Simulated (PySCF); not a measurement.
# [Tl(OH)2]−: forces at shaken geometries

Aim: move all atoms of relaxed [Tl(OH)2]− at random and read energies and forces. It is a constructed species; whether it can be made isn't addressed.

The runs use PySCF 2.14.0; BP86, Tl def2-SVP with ECP60, O def2-SVP, H def2-SVP; scalar-relativistic core potentials, no spin–orbit coupling.

4 further runs of the same task are left out: 2 for a known fault of the program, 2 that didn't finish.

### Step 1. Starting geometry

5 atoms, charge -1, spin multiplicity 1.

Bond lengths: Tl1–O2 2.275 Å, Tl1–O4 2.275 Å, O2–H3 0.980 Å, O4–H5 0.980 Å. Angles: O2–Tl1–O4 91.4°, Tl1–O2–H3 101.0°, Tl1–O4–H5 101.0°.

Coordinates:

```xyz
5
H2O2Tl
Tl    1.4321   -0.4176    0.0306
O    -0.0928    0.1460    1.6215
H    -0.8789    0.3358    1.0674
O    -0.0928   -0.0918   -1.6254
H    -0.8789    0.1767   -1.1049
```

Formal oxidation states: Tl +1. An earlier session relaxed this geometry at BP86, Tl def2-SVP with ECP60, O def2-SVP, H def2-SVP (singlet, point group C2v).

Its energy there is -324.249641 Eh.

### Step 2. Atoms moved at random, σ = 0.06 Å

Input file run.py (the lines that set the calculation):

```python
mol = gto.M(atom='''
Tl     1.44648    -0.46273     0.00069
O     -0.10209     0.11648     1.65672
H     -0.89257     0.33991     1.09521
O     -0.03191    -0.02684    -1.65068
H     -0.93126     0.18229    -1.11286''',
    basis={'Tl': 'def2-SVP', 'O': 'def2-SVP', 'H': 'def2-SVP'},
    ecp={'Tl': 'def2-SVP'},
    charge=-1, spin=0)
mf = dft.RKS(mol, xc='B88,P86')
mf.grids.atom_grid = (50, 194)
mf = mf.density_fit()  # fitting sets: Tl def2-universal-JKFIT, O def2-universal-JKFIT, H def2-universal-JKFIT
mf.conv_tol = 1e-08; mf.max_cycle = 55
mf.kernel(dm0)  # dm0: the density of the relaxed state
```

The run is started by

```console
OMP_NUM_THREADS=2 python run.py
```

Log:

```text
init E= -324.212860560199
  HOMO = -0.00617097224931792  LUMO = 0.115378779970719  gap/eV = 3.30754
cycle= 1 E= -324.240577604698  delta_E= -0.0277  |g|= 0.0973  |ddm|= 0.254
  HOMO = 0.0338804306556399  LUMO = 0.129066607478777  gap/eV = 2.59015
cycle= 2 E= -324.224224538764  delta_E= 0.0164  |g|= 0.271  |ddm|= 0.371
  HOMO = 0.00874211846990072  LUMO = 0.126690226345513  gap/eV = 3.20953
cycle= 3 E= -324.242749129092  delta_E= -0.0185  |g|= 0.0542  |ddm|= 0.271
  HOMO = 0.0104671531184233  LUMO = 0.126914306287961  gap/eV = 3.16869
cycle= 4 E= -324.243318765801  delta_E= -0.00057  |g|= 0.0195  |ddm|= 0.0589
  HOMO = 0.0101016714665331  LUMO = 0.126836696918375  gap/eV = 3.17652
cycle= 5 E= -324.243397313265  delta_E= -7.85e-05  |g|= 0.00643  |ddm|= 0.0207
  HOMO = 0.0102657793254138  LUMO = 0.126612903052923  gap/eV = 3.16597
cycle= 6 E= -324.243408012079  delta_E= -1.07e-05  |g|= 0.00131  |ddm|= 0.00789
  HOMO = 0.0101673163414455  LUMO = 0.126595221351831  gap/eV = 3.16816
cycle= 7 E= -324.243408536354  delta_E= -5.24e-07  |g|= 0.000279  |ddm|= 0.00158
  HOMO = 0.0101431859923867  LUMO = 0.126589671304238  gap/eV = 3.16867
cycle= 8 E= -324.243408560809  delta_E= -2.45e-08  |g|= 5.19e-05  |ddm|= 0.000378
  HOMO = 0.0101396535904138  LUMO = 0.126588413361908  gap/eV = 3.16873
cycle= 9 E= -324.243408561592  delta_E= -7.83e-10  |g|= 9.59e-06  |ddm|= 6.38e-05
  HOMO = 0.0101360170763784  LUMO = 0.126587636498819  gap/eV = 3.16881
Extra cycle  E= -324.243408561371  delta_E= 2.22e-10  |g|= 3.19e-05  |ddm|= 3.79e-05
converged SCF energy = -324.243408561371
```

It took 1.2 s on 2 threads of Arm Neoverse V2, shared host.

It gives: E = -324.243409 Eh (+0.170 eV from the relaxed state), HOMO 0.28 eV, LUMO 3.44 eV, Mulliken charge on Tl1 -0.11 e, largest force component 2.597 eV/Å. The highest filled level lies above zero; it isn't the detachment energy.

```csv
atom,Fx,Fy,Fz (eV/Å)
Tl1,-0.294,0.104,0.408
O2,-0.207,0.022,-0.626
H3,0.529,-0.136,0.309
O4,-2.597,0.581,1.382
H5,2.568,-0.571,-1.472
```

### Step 3. Atoms moved at random, σ = 0.06 Å

Input file run.py (the lines that set the calculation):

```python
mol = gto.M(atom='''
Tl     1.45400    -0.32955    -0.01228
O      0.01998     0.24512     1.60710
H     -0.90253     0.24500     1.06880
O     -0.17791    -0.17183    -1.64062
H     -0.90488     0.16037    -1.03392''',
    basis={'Tl': 'def2-SVP', 'O': 'def2-SVP', 'H': 'def2-SVP'},
    ecp={'Tl': 'def2-SVP'},
    charge=-1, spin=0)
mf = dft.RKS(mol, xc='B88,P86')
mf.grids.atom_grid = (50, 194)
mf = mf.density_fit()  # fitting sets: Tl def2-universal-JKFIT, O def2-universal-JKFIT, H def2-universal-JKFIT
mf.conv_tol = 1e-08; mf.max_cycle = 55
mf.kernel(dm0)  # dm0: the density of the relaxed state
```

The run is started by

```console
OMP_NUM_THREADS=2 python run.py
```

Log:

```text
init E= -324.21153373521
  HOMO = -0.0117658686006352  LUMO = 0.111636567822067  gap/eV = 3.35795
cycle= 1 E= -324.238448616266  delta_E= -0.0269  |g|= 0.134  |ddm|= 0.436
  HOMO = 0.0404876800245935  LUMO = 0.131908692791978  gap/eV = 2.48769
cycle= 2 E= -324.204782112902  delta_E= 0.0337  |g|= 0.392  |ddm|= 0.503
  HOMO = 0.0102082449988748  LUMO = 0.128200626501034  gap/eV = 3.21074
cycle= 3 E= -324.242464866259  delta_E= -0.0377  |g|= 0.0687  |ddm|= 0.378
  HOMO = 0.0117436966648032  LUMO = 0.128315079512962  gap/eV = 3.17207
cycle= 4 E= -324.243189584426  delta_E= -0.000725  |g|= 0.0376  |ddm|= 0.0814
  HOMO = 0.0113426445378147  LUMO = 0.128244655108329  gap/eV = 3.18107
cycle= 5 E= -324.243494231362  delta_E= -0.000305  |g|= 0.00961  |ddm|= 0.0376
  HOMO = 0.0112856789555526  LUMO = 0.127934739296645  gap/eV = 3.17418
cycle= 6 E= -324.243518263671  delta_E= -2.4e-05  |g|= 0.00205  |ddm|= 0.0125
  HOMO = 0.0112213375825466  LUMO = 0.127920548473597  gap/eV = 3.17555
cycle= 7 E= -324.243519638707  delta_E= -1.38e-06  |g|= 0.000439  |ddm|= 0.00271
  HOMO = 0.0111980729152904  LUMO = 0.127913365236722  gap/eV = 3.17598
cycle= 8 E= -324.243519694246  delta_E= -5.55e-08  |g|= 0.000103  |ddm|= 0.000527
  HOMO = 0.0111915323256474  LUMO = 0.127910870211345  gap/eV = 3.17609
cycle= 9 E= -324.243519697137  delta_E= -2.89e-09  |g|= 1.88e-05  |ddm|= 0.000115
  HOMO = 0.0111871037839476  LUMO = 0.127909507362698  gap/eV = 3.17618
Extra cycle  E= -324.243519696325  delta_E= 8.12e-10  |g|= 6.17e-05  |ddm|= 7.69e-05
converged SCF energy = -324.243519696325
```

It took 1.2 s on 2 threads of Arm Neoverse V2, shared host.

It gives: E = -324.243520 Eh (+0.167 eV from the relaxed state), HOMO 0.30 eV, LUMO 3.48 eV, Mulliken charge on Tl1 -0.11 e, largest force component 2.813 eV/Å. The highest filled level lies above zero; it isn't the detachment energy.

```csv
atom,Fx,Fy,Fz (eV/Å)
Tl1,0.162,-0.065,-0.406
O2,-2.813,0.066,-1.303
H3,2.554,0.028,1.515
O4,-0.537,0.276,0.817
H5,0.633,-0.306,-0.623
```

### Step 4. Atoms moved at random, σ = 0.06 Å

Input file run.py (the lines that set the calculation):

```python
mol = gto.M(atom='''
Tl     1.42301    -0.43227     0.05135
O     -0.11776     0.13173     1.65484
H     -0.81607     0.36342     1.01057
O     -0.13255    -0.08348    -1.69515
H     -0.86797     0.16971    -1.03253''',
    basis={'Tl': 'def2-SVP', 'O': 'def2-SVP', 'H': 'def2-SVP'},
    ecp={'Tl': 'def2-SVP'},
    charge=-1, spin=0)
mf = dft.RKS(mol, xc='B88,P86')
mf.grids.atom_grid = (50, 194)
mf = mf.density_fit()  # fitting sets: Tl def2-universal-JKFIT, O def2-universal-JKFIT, H def2-universal-JKFIT
mf.conv_tol = 1e-08; mf.max_cycle = 55
mf.kernel(dm0)  # dm0: the density of the relaxed state
```

The run is started by

```console
OMP_NUM_THREADS=2 python run.py
```

Log:

```text
init E= -324.218284443487
  HOMO = -0.0126735165840174  LUMO = 0.1075463411646  gap/eV = 3.27135
cycle= 1 E= -324.241084430369  delta_E= -0.0228  |g|= 0.135  |ddm|= 0.359
  HOMO = 0.0551752279601122  LUMO = 0.129282251065096  gap/eV = 2.01655
cycle= 2 E= -324.132241611603  delta_E= 0.109  |g|= 0.678  |ddm|= 0.722
  HOMO = 0.012955679805904  LUMO = 0.124459209359696  gap/eV = 3.03417
cycle= 3 E= -324.2452776137  delta_E= -0.113  |g|= 0.0704  |ddm|= 0.562
  HOMO = 0.00967604926446407  LUMO = 0.123341760891321  gap/eV = 3.09300
cycle= 4 E= -324.24591746487  delta_E= -0.00064  |g|= 0.0531  |ddm|= 0.105
  HOMO = 0.00936114920934335  LUMO = 0.123008550102639  gap/eV = 3.09250
cycle= 5 E= -324.246558948708  delta_E= -0.000641  |g|= 0.00706  |ddm|= 0.0455
  HOMO = 0.00937526992587137  LUMO = 0.12300395058389  gap/eV = 3.09199
cycle= 6 E= -324.246569280497  delta_E= -1.03e-05  |g|= 0.00232  |ddm|= 0.00893
  HOMO = 0.00923622047509412  LUMO = 0.122953226943682  gap/eV = 3.09440
cycle= 7 E= -324.246570750997  delta_E= -1.47e-06  |g|= 0.000439  |ddm|= 0.00213
  HOMO = 0.00920223500514961  LUMO = 0.122948641957151  gap/eV = 3.09520
cycle= 8 E= -324.246570774769  delta_E= -2.38e-08  |g|= 8.19e-05  |ddm|= 0.000607
  HOMO = 0.00919834444727342  LUMO = 0.122942826456278  gap/eV = 3.09515
cycle= 9 E= -324.246570776842  delta_E= -2.07e-09  |g|= 2.42e-05  |ddm|= 0.000123
  HOMO = 0.00920124855216173  LUMO = 0.122943140942276  gap/eV = 3.09507
Extra cycle  E= -324.246570810069  delta_E= -3.32e-08  |g|= 9.62e-05  |ddm|= 0.000107
converged SCF energy = -324.246570810069
```

Run time: 1.2 s. Hardware: 2 threads of Arm Neoverse V2, shared host.

Read off: E = -324.246571 Eh (+0.084 eV from the relaxed state), HOMO 0.25 eV, LUMO 3.35 eV, Mulliken charge on Tl1 -0.12 e, largest force component 1.599 eV/Å. The highest filled level lies above zero; it isn't the detachment energy.

```csv
atom,Fx,Fy,Fz (eV/Å)
Tl1,-0.182,0.001,-0.280
O2,0.180,-0.034,-0.194
H3,-0.227,0.067,0.034
O4,-0.803,0.348,1.599
H5,1.033,-0.381,-1.159
```

### Step 5. The displacements side by side

| σ (Å) | energy rise (eV) | harmonic estimate −½ F·u (eV) | largest force component (eV/Å) |
| --- | --- | --- | --- |
| 0.06 | 0.170 | 0.161 | 2.60 |
| 0.06 | 0.167 | 0.191 | 2.81 |
| 0.06 | 0.084 | 0.088 | 1.60 |

Every displacement raises the energy. For a harmonic well the rise equals −½ F·u; the two differ by at most 15 % here (a move with σ = 0.06 Å), from anharmonicity, the grid and the small forces left at the relaxed point. These are double-zeta-type bases without diffuse functions. Spin–orbit coupling is left out.
